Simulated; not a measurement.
# Mn2B: a trial structure relaxed

Aim: relax a trial structure of Mn2B and see where it ends.

Computed with an electronic-structure code (DFT PBE, scalar-relativistic, plane waves, PAW, unless a step's input says otherwise).

## (1) The structure to begin with

Symmetry: Pn-3m, No. 224, cubic system. Conventional cell: a = 4.106 Å, b = 4.106 Å, c = 4.106 Å, α = 90.00°, β = 90.00°, γ = 90.00°. Around Mn (site symmetry -3m) lie 2 B at 1.78 Å. B (site symmetry -43m) is surrounded by 4 Mn at 1.78 Å.

Structure file:

```cif
data_structure
_symmetry_space_group_name_H-M 'P 1'
_symmetry_Int_Tables_number 1
_cell_length_a 4.1055
_cell_length_b 4.1055
_cell_length_c 4.1055
_cell_angle_alpha 90.000
_cell_angle_beta 90.000
_cell_angle_gamma 90.000
_cell_volume 69.20
loop_
_atom_site_label
_atom_site_type_symbol
_atom_site_fract_x
_atom_site_fract_y
_atom_site_fract_z
_atom_site_occupancy
Mn1 Mn 0.25000 0.25000 0.25000 1
Mn2 Mn 0.75000 0.75000 0.25000 1
Mn3 Mn 0.75000 0.25000 0.75000 1
Mn4 Mn 0.25000 0.75000 0.75000 1
B1 B 0.00000 0.00000 0.00000 1
B2 B 0.50000 0.50000 0.50000 1
```

The cell is invented: random cell by space group and Wyckoff sites (Pn-3m, No. 224). The dimensions are guesses.

## (2) The guess as it stands, on a coarse mesh

Input file input.yaml:

```yaml
crystal:
  lattice:
    - [4.10553387, 0.0, 0.0]
    - [0.0, 4.10553387, 0.0]
    - [0.0, 0.0, 4.10553387]
  atoms:
    - { symbol: Mn, position: [0.25, 0.25, 0.25], spin: 4.0 }
    - { symbol: Mn, position: [0.75, 0.75, 0.25], spin: 4.0 }
    - { symbol: Mn, position: [0.75, 0.25, 0.75], spin: 4.0 }
    - { symbol: Mn, position: [0.25, 0.75, 0.75], spin: 4.0 }
    - { symbol: B, position: [0.0, 0.0, 0.0] }
    - { symbol: B, position: [0.5, 0.5, 0.5] }
basis:
  ecutwfc: 420
kpoints:
  mp_grid: { grid: [4, 4, 4] }
hamiltonian:
  xc: pbe
scf:
  occupations: { method: gaussian, width: 0.1 }
  lower_state_search: "off"
output:
  forces: true
  stress: true
  eigenvalues: true
  populations: true
magnetization:
  spin_polarized: true
```

On the command line:

```console
$ dft run input.yaml --threads 1 --pin off --max-ram 2560MiB --backend cpu --events-out ev --progress --plain --runs-dir out
```

The program printed, shortened:

```text
Warning: RAYON_NUM_THREADS=1 ignored (pool sized by the plan → 1); use --threads N
[...]
Pseudopotentials: kind: paw
Pseudopotential: Mn, paw, valence charge 15, recommended cutoff 420 eV (normal), Mn.paw
Pseudopotential: B, paw, valence charge 3, recommended cutoff 420 eV (normal), B.paw
Functional definition: PBE
[...]
Crystal: 6 atoms, lattice volume = 69.200 Å³
Basis set: ecut = 420 eV, 1357 PW (Γ), exchange–correlation on 60×60×60 points (8 copies of the dense FFT grid, shifted against one another)
Bands: 50, of which v1, the nominal top of the filled ones, is band 33 counted from 1 (32 counted from 0)
Symmetry: 48 space group operations
Space group: Pn-3m (ITA 224), of the structure as read, at distance tolerance 4.1e-5 Å
Magnetic group: BNS 224.110 (UNI 1612), of the structure as read, at distance tolerance 4.1e-5 Å
k-points: 10 of 64
[...]
Starting moments: Σ|m| = 16 μB on 4 of 6 sites
[...]
SCF iter   1: F=—  HF=-15903.461531 eV  |F-HF|=—  |Δ(HF+E_count)|=         —  Δρ=1.14e-1 (↑1.14e-1 ↓9.12e-2)  dr2=1.74e1  dr2_m=4.01e0  M=11.691 μB ∫|m|=12.344 μB  β_m=0.30  ethr=3.10e-3  ⟨swp⟩=5.9  Hψ=3326  notcnv=0  defer=13
[...]
spin=Collinear: Kerker preconditioning applied to the charge; magnetization (m = ρ↑ − ρ↓) channel mixes plain (no charge-response kernel on spin).
[...]
spin=Collinear: Resta preconditioning applied to the charge; magnetization (m = ρ↑ − ρ↓) channel mixes plain (no charge-response kernel on spin).
[...]
SCF converged after 11 iterations
Magnetization: 9.9880 μB (37.9940 up, 28.0060 down)
Absolute magnetization: 10.6644 μB (∫|ρ↑−ρ↓|, with the PAW one-centre terms)
Spin contamination: 0.1707 ħ² per cell (⟨S²⟩ above its minimum at these occupations)
Per-site moments (μB) at R_I (Å): [(2.0805132247373286, 0.7333211794254719), (2.080513224737329, 0.7333211794254719), (2.080513224737328, 0.7333211794254719), (2.0805132247373295, 0.7333211794254719), (-0.10755568309138062, 0.7333211794254719), (-0.10755568309138058, 0.7333211794254719)]
Free energy (F): -15900.476076 eV
[...]
E sigma→0 (E₀):  -15900.470150 eV
Entropy (-TS):   -0.011854 eV (-1.976 meV/atom)
Fermi energy:    13.923986 eV
[...]
--- Forces (eV/Å), atoms counted from 1 ---
  atom   1  Mn     0.00000000     0.00000000     0.00000000
  atom   2  Mn     0.00000000    -0.00000000     0.00000000
  atom   3  Mn     0.00000000    -0.00000000     0.00000000
  atom   4  Mn     0.00000000    -0.00000000    -0.00000000
  atom   5  B      0.00000000    -0.00000000     0.00000000
  atom   6  B      0.00000000    -0.00000000     0.00000000
[...]
--- Stress (GPa, compression-positive) ---
       27.879358      -0.000000       0.000000
       -0.000000      27.879358       0.000000
        0.000000       0.000000      27.879358
  P = ⅓ Tr σ = 27.8794 GPa (278.794 kbar)
--- Band table (eV; the first three rows and the last of 20) ---
[...]
--- Löwdin populations: 6 sites ---
  site symbol       q [e]    m [muB]
     0     Mn     14.5109     2.6625
     1     Mn     14.5109     2.6625
     2     Mn     14.5109     2.6625
     3     Mn     14.5109     2.6625
     4      B      3.7689    -0.3189
     5      B      3.7689    -0.3189
  spilling = 0.006345 (of n_electrons = 66.000000)
```

Run time: 3 s. Hardware: 1 thread of Intel Xeon 6975P-C (Granite Rapids), shared host; peak memory 0.41 GiB.

By site:

```
atom  moment in the atom's sphere (μB)  Löwdin electrons
 Mn1                              2.08             14.51
 Mn2                              2.08             14.51
 Mn3                              2.08             14.51
 Mn4                              2.08             14.51
  B5                             -0.11              3.77
  B6                             -0.11              3.77
```

The Löwdin counts miss 0.42 of the 66 electrons, which the atomic orbitals do not span, so they are no charges.

From the probe: pressure 27.9 GPa, largest force 0.00 eV/Å, gap on this mesh none (metal). A cheap, loose relaxation comes first.

## (3) Coarse relaxation

Changes to input.yaml since step 2:

```diff
@@ -28 +28,6 @@
   spin_polarized: true
+relax:
+  adjacent_minimum: "off"
+  f_tol: 0.04
+  max_steps: 70
+  cell: { stress_tol: 0.4 }
```

On the command line:

```console
$ dft run input.yaml --threads 1 --pin off --max-ram 2560MiB --backend cpu --events-out ev --progress --plain --runs-dir out
```

The program printed:

```text
Warning: RAYON_NUM_THREADS=1 ignored (pool sized by the plan → 1); use --threads N
Engine: dft, x86_64-unknown-linux-gnu
Pseudopotentials: kind: paw
Pseudopotential: Mn, paw, valence charge 15, recommended cutoff 420 eV (normal), Mn.paw
Pseudopotential: B, paw, valence charge 3, recommended cutoff 420 eV (normal), B.paw
Functional definition: PBE
  parameter kappa = 0.804
  parameter beta = 0.06672455060314922
  exchange = pbe_x(kappa = kappa, mu = beta*pi^2/3)
  correlation = pbe_c(beta = beta)
Crystal: 6 atoms, lattice volume = 69.200 Å³
Basis set: ecut = 420 eV, 1357 PW (Γ), exchange–correlation on 60×60×60 points (8 copies of the dense FFT grid, shifted against one another)
Bands: 50, of which v1, the nominal top of the filled ones, is band 33 counted from 1 (32 counted from 0)
Symmetry: 48 space group operations
Space group: Pn-3m (ITA 224), of the structure as read, at distance tolerance 4.1e-5 Å
Magnetic group: BNS 224.110 (UNI 1612), of the structure as read, at distance tolerance 4.1e-5 Å
k-points: 10 of 64
Non-local potential: Mn, projectors of the file, l = 0: 3, l = 1: 2, l = 2: 3, l = 3: 1
Non-local potential: B, projectors of the file, l = 0: 2, l = 1: 2, l = 2: 1
PAW form: soft (Blöchl's): semilocal exchange-correlation on the pseudo side does not see the compensation charge
PAW one-centre angular grid: Mn, 590 points (default); XC on 64 Gauss nodes
PAW one-centre angular grid: B, 110 points (default); XC on 64 Gauss nodes
Initial density: superposition of atomic densities (chi_scale 0.1, normalization cell)
Starting moments: Σ|m| = 16 μB on 4 of 6 sites
Initial wavefunctions: pseudopotential atomic-orbital guess
Functional: x = pbe(κ = 0.804, μ = 0.2195149727645171), c = pbe(β = 0.06672455060314922)
SCF iter   1: F=—  HF=-15903.461531 eV  |F-HF|=—  |Δ(HF+E_count)|=         —  Δρ=1.14e-1 (↑1.14e-1 ↓9.12e-2)  dr2=1.74e1  dr2_m=4.01e0  M=11.691 μB ∫|m|=12.344 μB  β_m=0.30  ethr=3.10e-3  ⟨swp⟩=5.9  Hψ=3326  notcnv=0  defer=13
preconditioner: auto → Kerker (q_TF=auto, 2.707 Å⁻¹)  [metal: Δε(μ)=0.054 eV  Ē_g=8.317 eV  σ=0.100 eV  W_gap=0.29  n_scr=26 (ndim 8)  ℏωp=26.0 eV  f_vac=0.000  D(μ)=3.09/eV (n_scr^D=26)]
spin=Collinear: Kerker preconditioning applied to the charge; magnetization (m = ρ↑ − ρ↓) channel mixes plain (no charge-response kernel on spin).
SCF iter   2: F=—  HF=-15900.947976 eV  |F-HF|=—  |Δ(HF+E_count)|=    2.51e0  Δρ=8.67e-2 (↑6.92e-2 ↓8.67e-2)  dr2=5.11e0  dr2_m=3.17e0  M=11.518 μB ∫|m|=12.415 μB  β_m=0.30  ethr=3.10e-3  ⟨swp⟩=2.8  Hψ=1771  notcnv=0  defer=107
Mixer restart at iter 2: flushing history
preconditioner: auto → Resta (q_TF=auto, 2.707 Å⁻¹)  ε∞=11.0  [insulator: Δε(μ)=0.198 eV  Ē_g=8.233 eV  σ=0.100 eV  W_gap=0.56  n_scr=26 (ndim 8)  ℏωp=26.0 eV  f_vac=0.000  D(μ)=2.58/eV (n_scr^D=18)  ε∞_Penn≈11.0]
spin=Collinear: Resta preconditioning applied to the charge; magnetization (m = ρ↑ − ρ↓) channel mixes plain (no charge-response kernel on spin).
spin-set hold released at iteration 2 (the charge has settled, or the pull on large starting moments outlasts its swing): the magnetisation degrees of freedom join the quasi-Newton model from the next iteration; the mixer history was flushed
SCF iter   3: F=—  HF=-15900.519871 eV  |F-HF|=—  |Δ(HF+E_count)|=   4.28e-1  Δρ=6.66e-2 (↑4.80e-2 ↓6.66e-2)  dr2=2.25e0  dr2_m=1.80e0  M=11.330 μB ∫|m|=12.216 μB  β_m=0.65  ethr=3.10e-3  ⟨swp⟩=2.2  Hψ=1366  notcnv=0  defer=110
SCF iter   4: F=—  HF=-15900.488468 eV  |F-HF|=—  |Δ(HF+E_count)|=   3.14e-2  Δρ=3.19e-2 (↑3.19e-2 ↓8.89e-3)  dr2=3.17e-1  dr2_m=2.35e-1  M=10.397 μB ∫|m|=11.196 μB  β_m=0.65  ethr=3.10e-3  ⟨swp⟩=3.0  Hψ=1723  notcnv=0  defer=108
SCF iter   5: F=—  HF=-15900.456850 eV  |F-HF|=—  |Δ(HF+E_count)|=   3.16e-2  Δρ=1.06e-2 (↑4.63e-3 ↓1.06e-2)  dr2=3.63e-2  dr2_m=3.38e-2  M=10.272 μB ∫|m|=11.056 μB  β_m=0.76  ethr=4.80e-4  ⟨swp⟩=2.8  Hψ=1855  notcnv=0  defer=104
SCF iter   6: F=—  HF=-15900.476212 eV  |F-HF|=—  |Δ(HF+E_count)|=   1.94e-2  Δρ=5.26e-3 (↑5.26e-3 ↓1.63e-3)  dr2=1.52e-2  dr2_m=4.76e-3  M=10.020 μB ∫|m|=10.734 μB  β_m=0.88  ethr=5.50e-5  ⟨swp⟩=2.0  Hψ=1448  notcnv=0  defer=104
SCF iter   7: F=—  HF=-15900.475957 eV  |F-HF|=—  |Δ(HF+E_count)|=   2.55e-4  Δρ=9.46e-4 (↑9.46e-4 ↓3.34e-4)  dr2=3.31e-4  dr2_m=2.23e-4  M=9.996 μB ∫|m|=10.682 μB  β_m=0.91  ethr=2.30e-5  ⟨swp⟩=2.2  Hψ=1427  notcnv=0  defer=101
SCF iter   8: F=—  HF=-15900.476057 eV  |F-HF|=—  |Δ(HF+E_count)|=   1.00e-4  Δρ=2.23e-4 (↑1.97e-4 ↓2.23e-4)  dr2=7.01e-5  dr2_m=3.93e-6  M=9.990 μB ∫|m|=10.669 μB  β_m=0.96  ethr=5.02e-7  ⟨swp⟩=2.2  Hψ=1517  notcnv=0  defer=101
SCF iter   9: F=—  HF=-15900.476076 eV  |F-HF|=—  |Δ(HF+E_count)|=   1.97e-5  Δρ=2.31e-5 (↑2.31e-5 ↓1.51e-5)  dr2=2.03e-7  dr2_m=1.43e-7  M=9.988 μB ∫|m|=10.665 μB  β_m=0.92  ethr=1.06e-7  ⟨swp⟩=2.0  Hψ=1147  notcnv=0  defer=101
SCF iter  10: F=—  HF=-15900.476076 eV  |F-HF|=—  |Δ(HF+E_count)|=   1.09e-7  Δρ=1.35e-5 (↑1.35e-5 ↓2.69e-6)  dr2=1.13e-7  dr2_m=2.53e-8  M=9.988 μB ∫|m|=10.664 μB  β_m=0.96  ethr=1.52e-10  ⟨swp⟩=10.8  Hψ=4875  notcnv=0
iter 11 did not close the SCF: its close was put off until two iterations running show no level that it waits for move by more than its bar (scf_convergence_deferred on its scf_iter line)
SCF iter  11: F=-15900.476076 eV  HF=-15900.476076 eV  |F-HF|=2.62e-10  |Δ(HF+E_count)|=   7.91e-9  Δρ=1.27e-6 (↑1.27e-6 ↓7.10e-7)  dr2=1.35e-9  dr2_m=2.67e-10  M=9.988 μB ∫|m|=10.664 μB  β_m=0.98  ethr=1.52e-10  ⟨swp⟩=3.5  Hψ=2457  notcnv=0
SCF iter  12: F=-15900.476076 eV  HF=-15900.476076 eV  |F-HF|=2.91e-11  |Δ(HF+E_count)|=  2.95e-10  Δρ=2.59e-7 (↑2.59e-7 ↓2.33e-7)  dr2=8.53e-11  dr2_m=3.51e-12  M=9.988 μB ∫|m|=10.664 μB  ethr=2.05e-12  ⟨swp⟩=1.4  Hψ=2317  notcnv=0
SCF 1 converged in 12 iterations: F = -15900.476076 eV  dr2 = 8.53e-11
relax step   1: F+E_penalty+E_count = -15900.47607637 eV  Δ(F+E_penalty+E_count) = +0.000e0 eV  max|allowed force component| = 2.698e-18 eV/Å  Δτ_max = 0.0000 Å  P = +27.879 GPa  Ω = 69.200 Å³  (12 SCF iters, dr2 threshold 1.00e-7 eV, accepted)
[... from here on, the SCF cycles and remarks between the steps are left out ...]
relax step   2: F+E_penalty+E_count = -15901.20962784 eV  Δ(F+E_penalty+E_count) = -7.336e-1 eV  max|allowed force component| = 5.570e-17 eV/Å  Δτ_max = 0.0000 Å  P = +15.740 GPa  Ω = 74.754 Å³  energy of the carried Pulay correction = -3.884e-3 eV  (10 SCF iters, dr2 threshold 6.00e-7 eV, accepted)
relax step   3: F+E_penalty+E_count = -15901.63276028 eV  Δ(F+E_penalty+E_count) = -4.231e-1 eV  max|allowed force component| = 5.050e-17 eV/Å  Δτ_max = 0.0000 Å  P = +1.157 GPa  Ω = 83.418 Å³  energy of the carried Pulay correction = -9.382e-3 eV  (9 SCF iters, dr2 threshold 6.00e-7 eV, accepted)
relax step   4: F+E_penalty+E_count = -15901.63542530 eV  Δ(F+E_penalty+E_count) = -2.665e-3 eV  max|allowed force component| = 2.814e-17 eV/Å  Δτ_max = 0.0000 Å  P = +0.145 GPa  Ω = 84.192 Å³  energy of the carried Pulay correction = -9.843e-3 eV  (6 SCF iters, dr2 threshold 6.00e-7 eV, accepted)
relax step   5: F+E_penalty+E_count = -15901.66064631 eV  Δ(F+E_penalty+E_count) = -2.522e-2 eV  max|allowed force component| = 3.007e-17 eV/Å  Δτ_max = 0.0000 Å  P = +0.624 GPa  Ω = 84.192 Å³  stress off target by 6.24e-1 GPa  SCF on the basis re-selected at this cell (its energy is not comparable with the rows above)  (7 SCF iters)
relax step   6: F+E_penalty+E_count = -15901.66139680 eV  Δ(F+E_penalty+E_count) = -7.505e-4 eV  max|allowed force component| = 4.934e-17 eV/Å  Δτ_max = 0.0000 Å  P = +0.054 GPa  Ω = 84.675 Å³  energy of the carried Pulay correction = -2.678e-4 eV  (6 SCF iters, dr2 threshold 6.00e-7 eV, accepted)
relax step   7: F+E_penalty+E_count = -15901.66161136 eV  Δ(F+E_penalty+E_count) = -2.146e-4 eV  max|allowed force component| = 4.626e-17 eV/Å  Δτ_max = 0.0000 Å  P = +0.052 GPa  Ω = 84.675 Å³  stress off target by 5.22e-2 GPa  SCF on the basis re-selected at this cell (its energy is not comparable with the rows above)  (4 SCF iters)
basis re-selected at this cell: Δ(F+E_penalty+E_count) = -2.146e-4 eV, ΔP = -0.002 GPa vs the last step (what re-selecting the basis moved, of the pressure what is left beyond the Pulay correction that the steps carried, after the strain that the cell walked since its last selection, with what the two solves' SCF thresholds leave and, on support functions, any second-order correction that the steps lacked; it is no measure of the basis error at this ecutwfc). This SCF's stress stands 5.22e-2 GPa from its target on what of the cell is left free (relax.cell.stress_tol is 4.00e-1 GPa) and its largest allowed force component is 4.63e-17 eV/Å (relax.f_tol is 4.00e-2 eV/Å): within both
SCF converged after 4 iterations
Magnetization: 11.4544 μB (38.7272 up, 27.2728 down)
Absolute magnetization: 12.6160 μB (∫|ρ↑−ρ↓|, with the PAW one-centre terms)
Spin contamination: 0.3308 ħ² per cell (⟨S²⟩ above its minimum at these occupations)
Per-site moments (μB) at R_I (Å): [(2.511131682713527, 0.784349778397825), (2.5111316827135255, 0.7843497783978248), (2.5111316827135264, 0.7843497783978248), (2.511131682713527, 0.7843497783978248), (-0.19016521535455724, 0.7843497783978248), (-0.1901652153545567, 0.7843497783978253)]
Free energy (F): -15901.661611 eV
Harris-Foulkes:  -15901.661611 eV  (|F-HF|=4.00e-11)
Internal energy: -15901.651062 eV  (E = F + TS)
E sigma→0 (E₀):  -15901.656337 eV
Entropy (-TS):   -0.010549 eV (-1.758 meV/atom)
Fermi energy:    10.758939 eV
--- Per-component energies (eV) ---
  E_band       = -1146.949118
  E_kinetic    = 1309.308864
  E_local      = -8861.235253  (includes V_loc(G=0)·N_el)
  E_nonlocal   = 1010.110127
  E_hartree    = 3631.567358
  E_xc         = -512.165036
  E_vxc        = -648.886343  (∫ρ·V_xc dr)
  E_paw        = -5369.574679  (= ΣΔE_a)
  E_vpaw       = -1219.383509  (= ΣTr[D̂ρ^β])
  E_aug_tail   = -0.000040  (compensation charges beyond the density's cutoff)
  E_ewald      = -7109.662403
  E_smearing   = -0.010549  (= −TS)
  E_closure    = 0.000000  (closes the sum)
  Σ components = -15901.661611   (vs F -15901.661611, Δ=0.00e0)
--- Forces (eV/Å), atoms counted from 1 ---
  atom   1  Mn    -0.00000000    -0.00000000    -0.00000000
  atom   2  Mn     0.00000000     0.00000000     0.00000000
  atom   3  Mn    -0.00000000    -0.00000000     0.00000000
  atom   4  Mn     0.00000000     0.00000000    -0.00000000
  atom   5  B     -0.00000000    -0.00000000    -0.00000000
  atom   6  B      0.00000000     0.00000000    -0.00000000
  max |Σ_I F_I| component: 4.63e-18 eV/Å
--- Stress (GPa, compression-positive) ---
        0.052167      -0.000000       0.000000
       -0.000000       0.052167       0.000000
        0.000000       0.000000       0.052167
  P = ⅓ Tr σ = 0.0522 GPa (0.522 kbar)
--- Band table (eV; the first three rows and the last of 20) ---
  k-point 0 ↑: bands = ["-69.5160", "-69.5055", "-69.5055", "-69.5055", "-38.4205", "-38.4205", "-38.3827", "-38.3827", "-38.3827", "-38.3683", "-38.3683", "-38.3683", "-38.0867", "-38.0278", "-38.0278", "-38.0278", "1.6581", "6.0341", "6.0341", "6.0341", "6.1216", "7.1172", "7.9201", "7.9201", "8.4377", "8.4377", "8.4377", "9.3625", "9.3625", "9.8297", "9.8297", "9.8297", "9.8933", "9.8933", "9.8933", "10.1461", "10.1461", "10.1461", "11.8783", "11.8783", "12.3165", "12.3165", "12.3165", "13.9124", "13.9124", "13.9124", "19.7566", "19.7566", "19.7566", "19.9554"]
[... 3 lines left out ...]
--- Relaxed structure (5 steps of the walk, 5 accepted, 2 SCFs on fresh bases) ---
  F+E_penalty+E_count = -15901.66161136 eV   max|allowed force component| = 4.626e-17 eV/Å   (the final SCF, on the basis selected at the relaxed cell)
  cell:  # Å, volume = 84.6751 Å³
    - [4.3912199340296505, 1.9419793605904626e-33, 2.343214765671137e-33]
    - [1.4283980420872e-33, 4.3912199340296505, 7.703719777548943e-34]
    - [2.279017100858229e-33, 7.5432256155166735e-34, 4.3912199340296505]
  atoms:
    - { symbol: Mn, position: [0.25, 0.25, 0.25] }
    - { symbol: Mn, position: [0.7500000000000001, 0.7500000000000001, 0.25] }
    - { symbol: Mn, position: [0.7500000000000001, 0.25, 0.7500000000000001] }
    - { symbol: Mn, position: [0.25, 0.7500000000000001, 0.7500000000000001] }
    - { symbol: B, position: [-3.060437181451388e-36, -2.6732059821517376e-35, -2.433715638056458e-36] }
    - { symbol: B, position: [0.5, 0.5, 0.5] }
--- Löwdin populations: 6 sites ---
  site symbol       q [e]    m [muB]
     0     Mn     14.4243     3.1049
     1     Mn     14.4243     3.1049
     2     Mn     14.4243     3.1049
     3     Mn     14.4243     3.1049
     4      B      3.9423    -0.4797
     5      B      3.9423    -0.4797
  spilling = 0.006335 (of n_electrons = 66.000000)
```

Run time: 21 s. Hardware: 1 thread of Intel Xeon 6975P-C (Granite Rapids), shared host; peak memory 0.41 GiB.

Step by step:

| step | energy from step 1 (eV/cell) | largest force component (eV/Å) | pressure (GPa) | volume (Å³) |
| --- | --- | --- | --- | --- |
| 1 | 0.0000 | 0.0000 | 27.88 | 69.20 |
| 2 | -0.7336 | 0.0000 | 15.74 | 74.75 |
| 3 | -1.1567 | 0.0000 | 1.16 | 83.42 |
| 4 | -1.1593 | 0.0000 | 0.14 | 84.19 |
| 5 | -1.1846 | 0.0000 | 0.62 | 84.19 |
| 6 | -1.1853 | 0.0000 | 0.05 | 84.68 |
| 7 | -1.1855 | 0.0000 | 0.05 | 84.68 |

Step 1 is the start. Steps 5, 7 each repeat the geometry before them on a plane-wave basis chosen anew, so the energy can jump there without any move.

|  | before | after | change |
| --- | --- | --- | --- |
| a (Å) | 4.106 | 4.391 | +7.0 % |
| b (Å) | 4.106 | 4.391 | +7.0 % |
| c (Å) | 4.106 | 4.391 | +7.0 % |
| volume (Å³/atom) | 11.53 | 14.11 | +22.4 % |
| shortest distance (Å) | 1.778 | 1.901 | +7.0 % |
| space group (0.01 Å) | Pn-3m | Pn-3m | same |

The run keeps the 48 symmetry operations of the start, so it could not have lowered the symmetry.

Per atom:

| atom | moment in the atom's sphere (μB) | Löwdin electrons |
| --- | --- | --- |
| Mn1 | 2.51 | 14.42 |
| Mn2 | 2.51 | 14.42 |
| Mn3 | 2.51 | 14.42 |
| Mn4 | 2.51 | 14.42 |
| B5 | -0.19 | 3.94 |
| B6 | -0.19 | 3.94 |

The Löwdin counts miss 0.42 of the 66 electrons, which the atomic orbitals do not span, so they are no charges.

(Continued in part 2 of 2.)
